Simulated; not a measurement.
# Sn2GeO3: further runs on a relaxed guess, part 2 of 3

The task, for Sn2GeO3: see whether it has a gap, which orbitals make up the states near it and how charge is shared, tighten the relaxation and compute its phonons.

DFT PBE, scalar-relativistic, plane waves, PAW. The steps go on from the part before.

## (4) A stricter relaxation, on the response runs' mesh and smearing

Input file input.yaml:

```yaml
crystal:
  lattice:
    - [3.4969798787, 0.0, 0.0]
    - [0.0, 14.8890137303, 0.0]
    - [0.0, 0.0, 4.1898723211]
  atoms:
    - { symbol: Sn, position: [0.5, 0.4031091578, 0.0067549816] }
    - { symbol: Sn, position: [0.5, 0.7528280699, 0.0076988137] }
    - { symbol: Sn, position: [0.0, 0.5968908422, 0.5067549816] }
    - { symbol: Sn, position: [0.0, 0.2471719301, 0.5076988137] }
    - { symbol: Ge, position: [0.5, 0.0677249581, 0.9274515685] }
    - { symbol: Ge, position: [0.0, 0.9322750419, 0.4274515685] }
    - { symbol: O, position: [0.5, 0.3366069827, 0.5067346184] }
    - { symbol: O, position: [0.5, 0.6862006024, 0.5063104325] }
    - { symbol: O, position: [0.5, 0.9990966156, 0.5444989509] }
    - { symbol: O, position: [0.0, 0.3137993976, 0.0063104325] }
    - { symbol: O, position: [0.0, 0.6633930173, 0.0067346184] }
    - { symbol: O, position: [0.0, 0.0009033844, 0.0444989509] }
basis:
  ecutwfc: 420
kpoints:
  mp_grid: { grid: [8, 2, 8] }
hamiltonian:
  xc: pbe
scf:
  occupations: { method: fixed }
output:
  forces: true
  stress: true
  eigenvalues: true
relax:
  adjacent_minimum: "off"
  f_tol: 0.001
  max_steps: 60
  cell: { stress_tol: 0.01 }
```

Command:

```console
> dft run input.yaml --threads 4 --pin off --max-ram 8192MiB --backend cpu --events-out ev --progress --plain --runs-dir out
```

What it wrote:

```text
Warning: RAYON_NUM_THREADS=4 ignored (pool sized by the plan → 4); use --threads N
Engine: dft, aarch64-unknown-linux-gnu
Pseudopotentials: kind: paw
Pseudopotential: Sn, paw, valence charge 14, recommended cutoff 420 eV (normal), Sn.paw
Pseudopotential: Ge, paw, valence charge 14, recommended cutoff 420 eV (normal), Ge.paw
Pseudopotential: O, paw, valence charge 6, recommended cutoff 420 eV (normal), O.paw
Functional definition: PBE
  parameter kappa = 0.804
  parameter beta = 0.06672455060314922
  exchange = pbe_x(kappa = kappa, mu = beta*pi^2/3)
  correlation = pbe_c(beta = beta)
Crystal: 12 atoms, lattice volume = 218.152 Å³
Basis set: ecut = 420 eV, 4233 PW (Γ), exchange–correlation on 48×200×60 points (8 copies of the dense FFT grid, shifted against one another)
Bands: 72, of which v1, the nominal top of the filled ones, is band 60 counted from 1 (59 counted from 0)
Symmetry: 4 space group operations
Space group: Pmn21 (ITA 31), of the structure as read, at distance tolerance 6.0e-5 Å
k-points: 50 of 128 (time reversal used)
Non-local potential: Sn, projectors of the file, l = 0: 2, l = 1: 2, l = 2: 2, l = 3: 2
Non-local potential: Ge, projectors of the file, l = 0: 2, l = 1: 2, l = 2: 3, l = 3: 1
Non-local potential: O, projectors of the file, l = 0: 2, l = 1: 2, l = 2: 1
PAW form: soft (Blöchl's): semilocal exchange-correlation on the pseudo side does not see the compensation charge
PAW one-centre angular grid: Sn, 590 points (default); XC on 64 Gauss nodes
PAW one-centre angular grid: Ge, 590 points (default); XC on 64 Gauss nodes
PAW one-centre angular grid: O, 110 points (default); XC on 64 Gauss nodes
Initial density: superposition of atomic densities (neutral atoms: chi_scale 0, normalization atom), corrected by the library's trained network
Initial wavefunctions: pseudopotential atomic-orbital guess
Functional: x = pbe(κ = 0.804, μ = 0.2195149727645171), c = pbe(β = 0.06672455060314922)
SCF iter   1: F=—  HF=-36090.894818 eV  |F-HF|=—  |Δ(HF+E_count)|=         —  Δρ=2.08e-3  dr2=3.21e-2  ethr=1.77e-3  ⟨swp⟩=5.0  Hψ=12722  notcnv=0  defer=451
preconditioner: auto → Resta (q_TF=auto, 2.470 Å⁻¹)  ε∞=3.2  [insulator: Δε(μ)=0.930 eV  Ē_g=18.574 eV  n_scr=58 (ndim 8)  ℏωp=27.5 eV  f_vac=0.045  ε∞_Penn≈3.2]
SCF iter   2: F=—  HF=-36090.890881 eV  |F-HF|=—  |Δ(HF+E_count)|=   3.94e-3  Δρ=1.13e-3  dr2=2.69e-3  ethr=2.67e-5  ⟨swp⟩=2.6  Hψ=5426  notcnv=0  defer=500
SCF iter   3: F=—  HF=-36090.891474 eV  |F-HF|=—  |Δ(HF+E_count)|=   5.93e-4  Δρ=6.71e-4  dr2=9.11e-4  ethr=2.24e-6  ⟨swp⟩=2.0  Hψ=6428  notcnv=0  defer=500
SCF iter   4: F=—  HF=-36090.891632 eV  |F-HF|=—  |Δ(HF+E_count)|=   1.58e-4  Δρ=2.74e-4  dr2=1.48e-4  ethr=7.59e-7  ⟨swp⟩=2.0  Hψ=4529  notcnv=0  defer=486
SCF iter   5: F=—  HF=-36090.891740 eV  |F-HF|=—  |Δ(HF+E_count)|=   1.08e-4  Δρ=1.02e-4  dr2=2.30e-5  ethr=1.23e-7  ⟨swp⟩=2.0  Hψ=4482  notcnv=0  defer=307
SCF iter   6: F=—  HF=-36090.891576 eV  |F-HF|=—  |Δ(HF+E_count)|=   1.64e-4  Δρ=4.37e-5  dr2=4.05e-6  ethr=1.91e-8  ⟨swp⟩=2.0  Hψ=6328  notcnv=0  defer=272
SCF iter   7: F=—  HF=-36090.891579 eV  |F-HF|=—  |Δ(HF+E_count)|=   2.35e-6  Δρ=1.87e-5  dr2=6.24e-7  ethr=3.37e-9  ⟨swp⟩=2.0  Hψ=4644  notcnv=0  defer=272
SCF iter   8: F=-36090.891579 eV  HF=-36090.891579 eV  |F-HF|=8.09e-8  |Δ(HF+E_count)|=   3.79e-7  Δρ=6.72e-6  dr2=9.06e-8  ethr=8.33e-11  ⟨swp⟩=11.2  Hψ=20061  notcnv=0
SCF 1 converged in 8 iterations: F = -36090.891579 eV  dr2 = 9.06e-8
relax step   1: F+E_penalty+E_count = -36090.89157916 eV  Δ(F+E_penalty+E_count) = +0.000e0 eV  max|allowed force component| = 6.777e-4 eV/Å  Δτ_max = 0.0000 Å  P = +0.004 GPa  Ω = 218.152 Å³  (8 SCF iters, dr2 threshold 1.00e-7 eV, accepted)
Crystal: 12 atoms, lattice volume = 218.213 Å³
Initial density: handed on by an earlier stage of this run
Initial wavefunctions: those handed on with the density
iter 1 solved again at ethr=1.58e-8 eV; its pass at ethr=3.10e-3 eV (dr2=1.90e-5 eV) is discarded
SCF iter   1: F=—  HF=-36090.891622 eV  |F-HF|=—  |Δ(HF+E_count)|=         —  Δρ=1.20e-4  dr2=1.94e-5  ethr=1.58e-8  ⟨swp⟩=3.0  Hψ=13600  notcnv=0  defer=280
preconditioner: auto → Resta (q_TF=auto, 2.469 Å⁻¹)  ε∞=3.2  [insulator: Δε(μ)=0.957 eV  Ē_g=18.581 eV  n_scr=58 (ndim 8)  ℏωp=27.5 eV  f_vac=0.041  ε∞_Penn≈3.2]
SCF iter   2: F=—  HF=-36090.891538 eV  |F-HF|=—  |Δ(HF+E_count)|=   8.34e-5  Δρ=5.95e-5  dr2=3.88e-6  ethr=1.58e-8  ⟨swp⟩=2.1  Hψ=5252  notcnv=0  defer=274
SCF iter   3: F=—  HF=-36090.891449 eV  |F-HF|=—  |Δ(HF+E_count)|=   8.96e-5  Δρ=1.74e-5  dr2=5.26e-7  ethr=3.23e-9  ⟨swp⟩=2.0  Hψ=4974  notcnv=0  defer=274
SCF iter   4: F=—  HF=-36090.891449 eV  |F-HF|=—  |Δ(HF+E_count)|=   5.29e-8  Δρ=9.85e-6  dr2=2.02e-7  ethr=4.38e-10  ⟨swp⟩=2.0  Hψ=4752  notcnv=0  defer=274
SCF iter   5: F=—  HF=-36090.891449 eV  |F-HF|=—  |Δ(HF+E_count)|=   2.64e-8  Δρ=2.30e-6  dr2=1.18e-8  ethr=1.68e-10  ⟨swp⟩=2.0  Hψ=4732  notcnv=0  defer=274
SCF iter   6: F=—  HF=-36090.891449 eV  |F-HF|=—  |Δ(HF+E_count)|=   2.14e-9  Δρ=9.77e-7  dr2=2.28e-9  ethr=1.64e-12  ⟨swp⟩=10.0  Hψ=18063  notcnv=0
SCF iter   7: F=-36090.891449 eV  HF=-36090.891449 eV  |F-HF|=4.00e-10  |Δ(HF+E_count)|=  7.06e-10  Δρ=6.60e-7  dr2=9.11e-10  ethr=1.64e-12  ⟨swp⟩=5.0  Hψ=10984  notcnv=0
SCF 2 converged in 7 iterations: F = -36090.891449 eV  dr2 = 9.11e-10
relax step   2: F+E_penalty+E_count = -36090.89144858 eV  Δ(F+E_penalty+E_count) = +1.306e-4 eV  max|allowed force component| = 1.179e-3 eV/Å  Δτ_max = 0.0018 Å  P = +0.001 GPa  Ω = 218.213 Å³  energy of the carried Pulay correction = -1.510e-4 eV  (7 SCF iters, dr2 threshold 1.97e-9 eV, accepted)
Crystal: 12 atoms, lattice volume = 218.357 Å³
Basis set: ecut = 420 eV, 4245 PW (Γ), exchange–correlation on 48×200×60 points (8 copies of the dense FFT grid, shifted against one another)
iter 1 solved again at ethr=5.34e-8 eV; its pass at ethr=3.10e-3 eV (dr2=6.41e-5 eV) is discarded
SCF iter   1: F=—  HF=-36090.891237 eV  |F-HF|=—  |Δ(HF+E_count)|=         —  Δρ=2.22e-4  dr2=6.36e-5  ethr=5.34e-8  ⟨swp⟩=3.0  Hψ=14292  notcnv=0  defer=500
preconditioner: auto → Resta (q_TF=auto, 2.469 Å⁻¹)  ε∞=3.2  [insulator: Δε(μ)=0.957 eV  Ē_g=18.578 eV  n_scr=58 (ndim 8)  ℏωp=27.5 eV  f_vac=0.041  ε∞_Penn≈3.2]
SCF iter   2: F=—  HF=-36090.891148 eV  |F-HF|=—  |Δ(HF+E_count)|=   8.86e-5  Δρ=1.18e-4  dr2=1.78e-5  ethr=5.30e-8  ⟨swp⟩=2.3  Hψ=5825  notcnv=0  defer=275
SCF iter   3: F=—  HF=-36090.891150 eV  |F-HF|=—  |Δ(HF+E_count)|=   2.60e-6  Δρ=3.09e-5  dr2=2.16e-6  ethr=1.48e-8  ⟨swp⟩=2.0  Hψ=4433  notcnv=0  defer=274
SCF iter   4: F=—  HF=-36090.891060 eV  |F-HF|=—  |Δ(HF+E_count)|=   9.00e-5  Δρ=2.07e-5  dr2=9.94e-7  ethr=1.80e-9  ⟨swp⟩=2.0  Hψ=4789  notcnv=0  defer=274
SCF iter   5: F=—  HF=-36090.891060 eV  |F-HF|=—  |Δ(HF+E_count)|=   1.02e-7  Δρ=4.49e-6  dr2=4.38e-8  ethr=8.29e-10  ⟨swp⟩=2.0  Hψ=4325  notcnv=0  defer=274
SCF iter   6: F=—  HF=-36090.891060 eV  |F-HF|=—  |Δ(HF+E_count)|=   2.28e-8  Δρ=2.70e-6  dr2=1.44e-8  ethr=3.65e-11  ⟨swp⟩=2.0  Hψ=4734  notcnv=0  defer=274
SCF iter   7: F=-36090.891060 eV  HF=-36090.891060 eV  |F-HF|=3.64e-10  |Δ(HF+E_count)|=  9.75e-10  Δρ=7.39e-7  dr2=1.20e-9  ethr=1.34e-12  ⟨swp⟩=10.5  Hψ=19559  notcnv=0
SCF 3 converged in 7 iterations: F = -36090.891060 eV  dr2 = 1.20e-9
relax step   3: F+E_penalty+E_count = -36090.89106041 eV  Δ(F+E_penalty+E_count) = +3.882e-4 eV  max|allowed force component| = 2.104e-2 eV/Å  Δτ_max = 0.0029 Å  P = -0.045 GPa  Ω = 218.357 Å³  energy of the carried Pulay correction = -5.029e-4 eV  (7 SCF iters, dr2 threshold 1.61e-9 eV, rejected (line search))
[... 15 lines left out ...]
relax step   4: F+E_penalty+E_count = -36090.89127834 eV  Δ(F+E_penalty+E_count) = +1.702e-4 eV  max|allowed force component| = 1.782e-3 eV/Å  Δτ_max = 0.0017 Å  P = -0.002 GPa  Ω = 218.293 Å³  energy of the carried Pulay correction = -3.469e-4 eV  (10 SCF iters, accepted)
[... 12 lines left out ...]
relax step   5: F+E_penalty+E_count = -36090.89128873 eV  Δ(F+E_penalty+E_count) = -1.039e-5 eV  max|allowed force component| = 2.043e-3 eV/Å  Δτ_max = 0.0015 Å  P = +0.000 GPa  Ω = 218.290 Å³  energy of the carried Pulay correction = -3.385e-4 eV  (8 SCF iters, dr2 threshold 1.98e-10 eV, accepted)
[... 11 lines left out ...]
relax step   6: F+E_penalty+E_count = -36090.89135349 eV  Δ(F+E_penalty+E_count) = -6.476e-5 eV  max|allowed force component| = 3.540e-3 eV/Å  Δτ_max = 0.0015 Å  P = -0.002 GPa  Ω = 218.264 Å³  energy of the carried Pulay correction = -2.734e-4 eV  (7 SCF iters, dr2 threshold 2.61e-10 eV, rejected (line search))
[... 12 lines left out ...]
relax step   7: F+E_penalty+E_count = -36090.89132102 eV  Δ(F+E_penalty+E_count) = -3.229e-5 eV  max|allowed force component| = 2.131e-4 eV/Å  Δτ_max = 0.0007 Å  P = +0.000 GPa  Ω = 218.278 Å³  energy of the carried Pulay correction = -3.079e-4 eV  (9 SCF iters, accepted)
Initial wavefunctions: pseudopotential atomic-orbital guess (no wavefunctions were taken with the density)
iter 1 solved again at ethr=1.17e-7 eV; its pass at ethr=3.10e-3 eV (dr2=1.40e-4 eV) is discarded
SCF iter   1: F=—  HF=-36090.891576 eV  |F-HF|=—  |Δ(HF+E_count)|=         —  Δρ=9.02e-5  dr2=3.91e-7  ethr=1.17e-7  ⟨swp⟩=3.3  Hψ=20962  notcnv=0  defer=495
preconditioner: auto → Resta (q_TF=auto, 2.469 Å⁻¹)  ε∞=3.2  [insulator: Δε(μ)=0.957 eV  Ē_g=18.584 eV  n_scr=58 (ndim 8)  ℏωp=27.5 eV  f_vac=0.041  ε∞_Penn≈3.2]
SCF iter   2: F=—  HF=-36090.891665 eV  |F-HF|=—  |Δ(HF+E_count)|=   8.92e-5  Δρ=4.55e-5  dr2=1.02e-7  ethr=3.26e-10  ⟨swp⟩=2.7  Hψ=6447  notcnv=0  defer=462
SCF iter   3: F=—  HF=-36090.891750 eV  |F-HF|=—  |Δ(HF+E_count)|=   8.51e-5  Δρ=5.38e-6  dr2=4.73e-8  ethr=8.53e-11  ⟨swp⟩=2.0  Hψ=4826  notcnv=0  defer=461
SCF iter   4: F=—  HF=-36090.891750 eV  |F-HF|=—  |Δ(HF+E_count)|=   2.51e-7  Δρ=5.06e-7  dr2=1.56e-10  ethr=3.94e-11  ⟨swp⟩=2.0  Hψ=4806  notcnv=0  defer=461
SCF iter   5: F=—  HF=-36090.891750 eV  |F-HF|=—  |Δ(HF+E_count)|=   5.46e-9  Δρ=1.49e-7  dr2=2.08e-11  ethr=1.00e-12  ⟨swp⟩=1.0  Hψ=3326  notcnv=0  defer=461
SCF iter   6: F=—  HF=-36090.891750 eV  |F-HF|=—  |Δ(HF+E_count)|=  7.28e-11  Δρ=6.72e-8  dr2=7.45e-12  ethr=1.00e-12  ⟨swp⟩=13.2  Hψ=20939  notcnv=0
SCF iter   7: F=-36090.891750 eV  HF=-36090.891750 eV  |F-HF|=1.46e-11  |Δ(HF+E_count)|=  1.46e-11  Δρ=2.76e-8  dr2=1.72e-12  ethr=1.00e-12  ⟨swp⟩=6.0  Hψ=14265  notcnv=0
SCF 8 converged in 7 iterations: F = -36090.891750 eV  dr2 = 1.72e-12
relax step   8: F+E_penalty+E_count = -36090.89175015 eV  Δ(F+E_penalty+E_count) = -4.291e-4 eV  max|allowed force component| = 2.713e-4 eV/Å  Δτ_max = 0.0000 Å  P = +0.002 GPa  Ω = 218.278 Å³  stress off target by 7.35e-3 GPa  SCF on the basis re-selected at this cell (its energy is not comparable with the rows above)  (7 SCF iters)
basis re-selected at this cell: Δ(F+E_penalty+E_count) = -4.291e-4 eV, ΔP = +0.002 GPa vs the last step (what re-selecting the basis moved, of the pressure what is left beyond the Pulay correction that the steps carried, after the strain that the cell walked since its last selection, with what the two solves' SCF thresholds leave and, on support functions, any second-order correction that the steps lacked; it is no measure of the basis error at this ecutwfc). This SCF's stress stands 7.35e-3 GPa from its target on what of the cell is left free (relax.cell.stress_tol is 1.00e-2 GPa) and its largest allowed force component is 2.71e-4 eV/Å (relax.f_tol is 1.00e-3 eV/Å): within both
SCF converged after 7 iterations
Free energy (F): -36090.891750 eV
Harris-Foulkes:  -36090.891750 eV  (|F-HF|=1.46e-11)
Internal energy: -36090.891750 eV  (E = F + TS)
E sigma→0 (E₀):  -36090.891750 eV
Fermi energy:    7.948767 eV
--- Per-component energies (eV) ---
  E_band       = -814.587780
  E_kinetic    = 2011.611712
  E_local      = -11959.032263  (includes V_loc(G=0)·N_el)
  E_nonlocal   = 990.961130
  E_hartree    = 5730.410674
  E_xc         = -2121.890137
  E_vxc        = -1074.468825  (∫ρ·V_xc dr)
  E_paw        = -21524.577003  (= ΣΔE_a)
  E_vpaw       = -2244.495848  (= ΣTr[D̂ρ^β])
  E_aug_tail   = 0.014917  (compensation charges beyond the density's cutoff)
  E_ewald      = -9218.390780
  E_smearing   = -0.000000  (= −TS)
  E_closure    = -0.000000  (closes the sum)
  Σ components = -36090.891750   (vs F -36090.891750, Δ=0.00e0)
--- Forces (eV/Å), atoms counted from 1 ---
  atom   1  Sn    -0.00000000    -0.00000085    -0.00000905
  atom   2  Sn    -0.00000000    -0.00002797    -0.00002695
  atom   3  Sn    -0.00000000     0.00000085    -0.00000905
  atom   4  Sn    -0.00000000     0.00002797    -0.00002695
  atom   5  Ge    -0.00000000     0.00005515     0.00027129
  atom   6  Ge    -0.00000000    -0.00005515     0.00027129
  atom   7  O      0.00000000     0.00002578    -0.00003538
  atom   8  O     -0.00000000     0.00010781    -0.00003506
  atom   9  O      0.00000000    -0.00009817    -0.00016492
  atom  10  O     -0.00000000    -0.00010781    -0.00003506
  atom  11  O      0.00000000    -0.00002578    -0.00003538
  atom  12  O      0.00000000     0.00009817    -0.00016492
  max |Σ_I F_I| component: 1.53e-7 eV/Å
--- Stress (GPa, compression-positive) ---
       -0.005252       0.000000       0.000000
        0.000000       0.004363      -0.000000
        0.000000      -0.000000       0.007349
  P = ⅓ Tr σ = 0.0022 GPa (0.022 kbar)
--- Band table (eV; the first three rows and the last of 50) ---
  k-point 0: bands = ["-16.7536", "-16.6635", "-16.6606", "-16.6501", "-16.6451", "-16.6032", "-16.5559", "-16.5531", "-16.5431", "-16.5307", "-13.5837", "-13.5803", "-13.2499", "-13.2471", "-13.1760", "-13.1681", "-13.1671", "-13.1646", "-13.1630", "-13.1623", "-13.1399", "-13.1363", "-13.1318", "-13.1286", "-13.1077", "-13.1011", "-13.0878", "-13.0833", "-13.0805", "-13.0694", "-12.0455", "-11.5353", "-11.5272", "-9.9112", "-9.2075", "-9.2069", "-1.4640", "-0.2464", "0.3551", "1.8794", "1.9019", "1.9563", "2.1890", "2.3272", "3.1470", "3.1681", "3.3900", "3.6372", "3.8534", "4.5592", "4.7913", "4.9645", "5.2831", "5.2853", "5.3814", "5.4056", "5.8237", "6.9106", "7.0296", "7.6619", "9.4294", "10.0585", "10.3269", "10.9413", "11.0603", "11.7978", "12.1270", "12.2102", "12.6653", "12.8245", "13.0151", "13.3616"]
  k-point 1: bands = ["-16.7497", "-16.6653", "-16.6604", "-16.6507", "-16.6443", "-16.6065", "-16.5553", "-16.5522", "-16.5435", "-16.5320", "-13.5717", "-13.5687", "-13.2562", "-13.2535", "-13.1752", "-13.1698", "-13.1680", "-13.1672", "-13.1651", "-13.1639", "-13.1353", "-13.1311", "-13.1283", "-13.1276", "-13.1066", "-13.1049", "-13.1016", "-13.0964", "-13.0830", "-13.0771", "-11.9757", "-11.4435", "-11.4355", "-10.0083", "-9.2991", "-9.2989", "-1.3607", "-0.2210", "0.3147", "1.7971", "2.0414", "2.0572", "2.2623", "2.4235", "2.8852", "3.2070", "3.2200", "3.2401", "4.0676", "4.4440", "4.6550", "4.9283", "5.1921", "5.1946", "5.5083", "5.6040", "5.6928", "6.9762", "7.0521", "7.5682", "9.4991", "10.0279", "10.3532", "10.5592", "10.9432", "11.6677", "12.6209", "12.7847", "12.8206", "12.9917", "12.9951", "13.4545"]
  k-point 2: bands = ["-16.7384", "-16.6717", "-16.6597", "-16.6524", "-16.6420", "-16.6149", "-16.5536", "-16.5498", "-16.5446", "-16.5350", "-13.5376", "-13.5356", "-13.2869", "-13.2840", "-13.1735", "-13.1728", "-13.1728", "-13.1690", "-13.1689", "-13.1680", "-13.1403", "-13.1336", "-13.1241", "-13.1230", "-13.1210", "-13.1170", "-13.1049", "-13.1033", "-13.0815", "-13.0785", "-11.7734", "-11.1898", "-11.1822", "-10.2755", "-9.5588", "-9.5578", "-1.0583", "-0.1077", "0.2989", "1.4438", "1.9780", "2.0790", "2.4762", "2.5474", "2.5808", "2.8341", "3.4306", "3.4480", "4.0743", "4.1316", "4.5835", "4.7982", "4.9374", "4.9410", "5.3338", "5.6587", "5.8106", "6.9275", "6.9802", "7.1877", "9.5782", "9.9314", "10.2241", "11.0343", "11.4805", "11.5566", "12.4080", "12.9554", "13.1224", "13.6329", "13.7294", "13.8199"]
  k-point 49: bands = ["-16.7275", "-16.7275", "-16.6412", "-16.6412", "-16.6205", "-16.6205", "-16.5574", "-16.5574", "-16.5328", "-16.5328", "-13.5240", "-13.5240", "-13.5180", "-13.5180", "-13.1982", "-13.1982", "-13.1921", "-13.1921", "-13.1472", "-13.1472", "-13.1406", "-13.1406", "-13.0909", "-13.0909", "-13.0801", "-13.0801", "-13.0647", "-13.0647", "-13.0576", "-13.0576", "-10.7264", "-10.7264", "-9.9237", "-9.9237", "-9.9136", "-9.9136", "-1.4323", "-1.4323", "-0.2763", "-0.2763", "-0.2421", "-0.2421", "2.9561", "2.9561", "3.2254", "3.2254", "3.2909", "3.2909", "5.1984", "5.1984", "5.5971", "5.5971", "5.6989", "5.6989", "5.8874", "5.8874", "6.4255", "6.4255", "6.5367", "6.5367", "9.0461", "9.0461", "9.4425", "9.4425", "10.8049", "10.8049", "12.0314", "12.0314", "13.0961", "13.0961", "13.2189", "13.2189"]
--- Relaxed structure (7 steps of the walk, 5 accepted, 1 SCFs on fresh bases) ---
  F+E_penalty+E_count = -36090.89175015 eV   max|allowed force component| = 2.713e-4 eV/Å   (the final SCF, on the basis selected at the relaxed cell)
  cell:  # Å, volume = 218.2781 Å³
    - [3.492739551890806, 1.7795688925215398e-33, -1.6482016652516482e-20]
    - [7.576831035304056e-33, 14.898039807587477, 7.08560230413503e-33]
    - [-1.9747767434669996e-20, 1.99393791356384e-33, 4.194834245908843]
  atoms:
    - { symbol: Sn, position: [0.49999999999999994, 0.40307454134170984, 0.006677701165997577] }
    - { symbol: Sn, position: [0.49999999999999994, 0.7527244579532245, 0.007614073630544678] }
    - { symbol: Sn, position: [-1.541979843195753e-20, 0.59692545865829, 0.5066777011659975] }
    - { symbol: Sn, position: [-1.69082227212927e-20, 0.24727554204677538, 0.5076140736305447] }
    - { symbol: Ge, position: [0.49999999999999994, 0.06771996646199553, 0.9274221696873889] }
    - { symbol: Ge, position: [-5.865957799668488e-21, 0.9322800335380044, 0.42742216968738916] }
    - { symbol: O, position: [0.49999999999999994, 0.3367807028779074, 0.506609872315557] }
    - { symbol: O, position: [0.49999999999999994, 0.6863090935389418, 0.5061915784804148] }
    - { symbol: O, position: [0.49999999999999994, 0.9991166572276989, 0.5449339703200966] }
    - { symbol: O, position: [-2.371499395011357e-20, 0.3136909064610584, 0.006191578480414939] }
    - { symbol: O, position: [-2.489064020040826e-20, 0.6632192971220927, 0.006609872315557084] }
    - { symbol: O, position: [8.679961310344146e-20, 0.000883342772301035, 0.04493397032009657] }
```

Run time: 3.4 min. Hardware: 4 threads of Arm Neoverse V1, shared host; peak memory 0.99 GiB.

Relaxation path:

```
step  E - E(step 1) (eV/cell)  largest force component (eV/Å)  pressure (GPa)  volume (Å³)
   1                   0.0000                          0.0007            0.00       218.15
   2                   0.0001                          0.0012            0.00       218.21
   3                   0.0005                          0.0210           -0.04       218.36
   4                   0.0003                          0.0018            0.00       218.29
   5                   0.0003                          0.0020            0.00       218.29
   6                   0.0002                          0.0035            0.00       218.26
   7                   0.0003                          0.0002            0.00       218.28
   8                  -0.0002                          0.0003            0.00       218.28
```

Step 1 is the start. Step 8 repeats the geometry before it on a plane-wave basis chosen anew for that cell, so its energy need not be comparable with the rows above. Steps 3, 6 were tried and not accepted.

|  | before | after | change |
| --- | --- | --- | --- |
| a (Å) | 3.497 | 3.493 | -0.1 % |
| b (Å) | 14.889 | 14.898 | +0.1 % |
| c (Å) | 4.190 | 4.195 | +0.1 % |
| volume (Å³/atom) | 18.18 | 18.19 | +0.1 % |
| shortest distance (Å) | 1.902 | 1.902 | 0.0 % |
| space group (0.01 Å) | Pmn2_1 | Pmn2_1 | same |

Forces and stress were held to the start's 4 operations: a distortion of lower symmetry was not tested.

[end of part 2 of 3]
